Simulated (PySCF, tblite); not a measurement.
# C₂H₃ClGeP radical: geometry, infrared bands and EPR parameters

Wanted: the infrared bands and EPR parameters of C₂H₃ClGeP radical (`C#[C][Ge@H]([PH])[Cl]`), by calculation.

Computed with tblite 0.8.0 and PySCF 2.14.0, with density-fitted response routines of our own, on a single molecule in the gas phase. Atoms are numbered from 0 throughout.

### 1 The starting structure

8 atoms, charge 0, multiplicity 2; geometry from: force field or distance geometry start.

Bonds of the start (Å): C0–C1 1.21, C1–Ge2 1.88, Ge2–P3 2.25, Ge2–Cl4 2.17, C0–H5 1.05, Ge2–H6 1.56, P3–H7 1.40.

### 2 Optimising the geometry with GFN2-xTB

The job: settings as JSON, then the geometry in Å.

```
{"job": {"kind": "relax", "xc": "GFN2-xTB", "basis": "xTB"}, "charge": 0, "multiplicity": 2}
C      2.021200     0.966400     0.422200
C      1.053300     0.281600     0.163800
Ge    -0.432800    -0.813500    -0.214300
P     -2.317200     0.293500     0.324400
Cl    -0.318600    -2.648300     0.929300
H      2.845800     1.576400     0.639500
H     -0.460000    -1.135600    -1.735900
H     -2.382600     1.488900    -0.398100
```

Launch:

```
> OMP_NUM_THREADS=1 python probes_run.py task.json out
```

This one command runs all jobs of the session in turn.

Output:

```text
step      E/eV     max force
  0    -400.75003    1.697
  1    -400.76329    4.119
  2    -400.86996    0.839
  3    -400.92577    0.746
  4    -400.96254    0.874
  5    -400.99186    0.684
  6    -401.01026    0.303
  7    -401.01621    0.186
  8    -401.01861    0.198
  9    -401.02162    0.162
 10    -401.02420    0.149
 11    -401.02566    0.097
 12    -401.02646    0.096
 13    -401.02741    0.120
 14    -401.02869    0.140
 15    -401.02990    0.115
 16    -401.03054    0.061
 17    -401.03075    0.035
 18    -401.03085    0.035
 19    -401.03096    0.042
 20    -401.03112    0.059
 21    -401.03136    0.074
 22    -401.03159    0.064
 23    -401.03173    0.032
 24    -401.03177    0.014
 25    -401.03179    0.013
 26    -401.03182    0.016
 27    -401.03185    0.019
 28    -401.03188    0.014
 29    -401.03190    0.008
```

Along the way:

```csv
step,energy from step 0 (eV),largest force (eV/Å)
0,0.0000,1.6972
1,-0.0133,4.1187
2,-0.1199,0.8394
3,-0.1757,0.7458
4,-0.2125,0.8739
5,-0.2418,0.6844
6,-0.2602,0.3027
7,-0.2662,0.1861
8,-0.2686,0.1976
9,-0.2716,0.1624
10,-0.2742,0.1490
11,-0.2756,0.0971
12,-0.2764,0.0958
13,-0.2774,0.1201
14,-0.2787,0.1404
15,-0.2799,0.1150
16,-0.2805,0.0610
17,-0.2807,0.0348
18,-0.2808,0.0349
19,-0.2809,0.0422
20,-0.2811,0.0589
21,-0.2813,0.0740
22,-0.2816,0.0637
23,-0.2817,0.0323
24,-0.2817,0.0142
25,-0.2818,0.0134
26,-0.2818,0.0158
27,-0.2818,0.0192
28,-0.2819,0.0142
29,-0.2819,0.0083
```

Distances of close pairs at the start and the end, largest changes first:

```
   bond  before (Å)  after (Å)  change (Å)
 Ge2–P3       2.251      2.308      +0.057
Ge2–Cl4       2.165      2.113      -0.052
 C1–Ge2       1.884      1.921      +0.037
 Ge2–H6       1.556      1.532      -0.024
  C0–C1       1.213      1.203      -0.011
  C0–H5       1.048      1.053      +0.005
  P3–H7       1.398      1.395      -0.004
```

The end geometry stands in the next job.

### 3 Vibrational analysis with GFN2-xTB

The job: settings as JSON, then the geometry in Å.

```
{"job": {"kind": "ir", "xc": "GFN2-xTB", "basis": "xTB"}, "charge": 0, "multiplicity": 2}
C      1.992950     0.964875     0.415918
C      1.036255     0.288412     0.145027
Ge    -0.526889    -0.768618    -0.215490
P     -2.464123     0.309338     0.424816
Cl    -0.279749    -2.569629     0.862134
H      2.842373     1.547909     0.635666
H     -0.406862    -1.131668    -1.698945
H     -2.184897     1.368794    -0.438212
```

Output:

```text
mode    cm-1     km/mol
  1      70.9      1.64
  2      86.1     16.45
  3      98.2      2.98
  4     108.3      1.48
  5     229.0     14.56
  6     265.1     23.20
  7     338.0      7.49
  8     375.3     64.68
  9     479.2     50.44
 10     594.3    239.53
 11     632.2     85.58
 12     671.2     60.24
 13     681.5     96.38
 14     717.9     31.71
 15    1736.0    373.83
 16    2177.7     17.19
 17    2259.6    117.52
 18    3339.4      0.24
```

Which atoms move in the most intense modes:

```
cm⁻¹  km/mol                        atoms
 375    64.7  Cl4 43 %, Ge2 39 %, P3 17 %
 479    50.4   C0 37 %, C1 32 %, Ge2 28 %
 594   239.5                      H6 89 %
 632    85.6             H6 74 %, H5 15 %
 671    60.2             H5 81 %, C0 16 %
 682    96.4    H5 67 %, H6 20 %, C0 12 %
1736   373.8                      H6 99 %
2260   117.5                      H7 97 %
```

### 4 EPR parameters: B3LYP/def2-TZVP-core+pcH-1

Settings changed since step 3:

```diff
@@ -1,2 +1,2 @@
-{"job": {"kind": "ir", "xc": "GFN2-xTB", "basis": "xTB"}, "charge": 0, "multiplicity": 2}
+{"job": {"kind": "epr", "basis": "pcH-1"}, "charge": 0, "multiplicity": 2}
 C      1.992950     0.964875     0.415918
```

Level: UKS B3LYP, def2-TZVP-core on Ge, pcH-1 on C Cl H P, non-relativistic, mean-field spin-orbit, GIAO.

Output:

```text
UKS, coarse grid
  cycle   1  E = -2956.48179522  |g| = 1.37e+00
  cycle   2  E = -2956.38736750  |g| = 1.02e+00
  cycle   3  E = -2956.56192645  |g| = 3.99e-01
  cycle   4  E = -2956.59502972  |g| = 1.17e-01
  cycle   5  E = -2956.60163240  |g| = 3.20e-02
  cycle   6  E = -2956.60208826  |g| = 7.62e-03
  cycle   7  E = -2956.60212392  |g| = 1.16e-03
  cycle   8  E = -2956.60212748  |g| = 7.04e-04
UKS, final grid
  cycle   1  E = -2956.60206541  |g| = 5.22e-04
  cycle   2  E = -2956.60206532  |g| = 6.56e-04
  cycle   3  E = -2956.60206555  |g| = 2.11e-04
  cycle   4  E = -2956.60206557  |g| = 4.19e-05
  cycle   5  E = -2956.60206557  |g| = 2.05e-05
E = -2956.60206557 Eh   <S^2> = 0.7536 (exact 0.7500)
g shifts (ppm)      1          2          3
  rmc          -164       -164       -164
  gc              1         41         44
  oz_so         113       5478      15640
  total         -49       5356      15521
hyperfine (MHz)  atom isotope    a_iso     a_fc   dipolar eigenvalues
    0   13C       2.84       2.83     -1.08      0.12      0.96
    1   13C      26.35      26.35     -1.56     -1.30      2.87
    2  73Ge      16.38      16.57     -0.66     -0.49      1.15
    3   31P     109.18     111.44   -325.87   -306.86    632.72
    4  35Cl      -0.40      -0.34     -1.15      0.25      0.90
    5    1H       0.28       0.28     -0.76     -0.49      1.24
    6    1H      36.42      36.42     -1.96     -1.54      3.50
    7    1H     -35.31     -35.48    -17.83      2.76     15.07
```

It took 91 s on 1 thread of Arm Neoverse V2, shared host; peak memory 0.99 GiB.

Principal g values 2.00227, 2.00767, 2.01784; g(iso) = 2.00926, against 2.00232 for a free electron.

Hyperfine couplings, nucleus by nucleus at this fixed geometry (no averaging over rotations):

```csv
nuclei,isotope,a(iso) (MHz),"a(iso) (G, at g = 2.0023)",largest dipolar term (MHz)
P3,31P,109.2,39.0,632.7
H6,1H,36.4,13.0,3.5
H7,1H,-35.3,-12.6,-17.8
C1,13C,26.3,9.4,2.9
Ge2,73Ge,16.4,5.8,1.2
C0,13C,2.8,1.0,-1.1
Cl4,35Cl,-0.4,-0.1,-1.2
H5,1H,0.3,0.1,1.2
```

Mulliken spin populations:

| atom | value (e) |
| --- | --- |
| C0 | 0.00 |
| C1 | 0.01 |
| Ge2 | -0.01 |
| P3 | 1.01 |
| Cl4 | 0.00 |
| H5 | 0.00 |
| H6 | 0.02 |
| H7 | -0.03 |

In first order the couplings over 0.8 MHz of 31P, 1H give 8 distinct lines over 64.6 G.

The fields below are evaluated on a grid from the run's orbitals.

ELF in a plane through or near 5 of the atoms.

Ten even steps from '0' (0.00) to '9' (1.00):
```
0000000000000000000000000000
0000000000000000000000000000
0000000000000000000000000000
0000000000000000243100000000
0000000000000003898410000000
0000000001000005999832100000
0000001123310003999865520000
0000698656653001475478751000
0004999947876423675588851000
0004999873727742388788640000
0000588758527616615433210000
0000023568768416612100000000
0000001345542221132000000000
0000000011000257775310000000
0000000000001578887520000000
0000000000003678887520000000
0000000000002467775310000000
0000000000000123332000000000
0000000000000000000000000000
0000000000000000000000000000
```
The map spans 11.7 Å across and 9.9 Å up, centred on the molecule. Atoms in the plane (x, y in Å): C0 (-2.2, 0.2), C1 (-1.1, -0.1), Ge2 (0.8, -0.5), H5 (-3.3, 0.5), H7 (1.6, 2.0).

On the surface of density 0.002 e/bohr³ the electrostatic potential runs from -0.66 V near C1 to 1.63 V near H5.

The spin density lies nearest to P3 81 %; H7 11 %.

### 5 Results

| quantity | value |
| --- | --- |
| strongest single infrared mode (GFN2-xTB) | 1736 cm⁻¹, 374 km/mol |
| zero-point energy (GFN2-xTB) | 21.2 kcal/mol |
| g(iso) (B3LYP) | 2.00926 |
| ⟨S²⟩ | 0.754 (exact 0.75) |
| largest a(iso) | 31P on P3, 109.2 MHz |
| potential on the surface of density 0.002 e/bohr³, 1st and 99th percentile | -0.66 V and 1.63 V |

**Reading.** Relaxing lowered the energy by 0.282 eV in 29 steps; the close pair that moved most is Ge2–P3, from 2.251 to 2.308 Å. All 18 modes are real, so the xTB geometry is a minimum. The strongest single mode, at 1736 cm⁻¹, moves mainly H6. GFN2-xTB is a fitted tight-binding method: band positions and strengths are rough. Its intensities can rank the bands wrongly. Most of the unpaired spin sits on P3 (1.01 e). The isotropic g lies 6.9 ppt above the free-electron value. The hyperfine terms hold no scalar relativity, which the heavier nuclei need. These values are for one conformer; the search (at its own cheap level) found 1 more, at 0.08 kcal/mol, and measured spectra average over such forms.
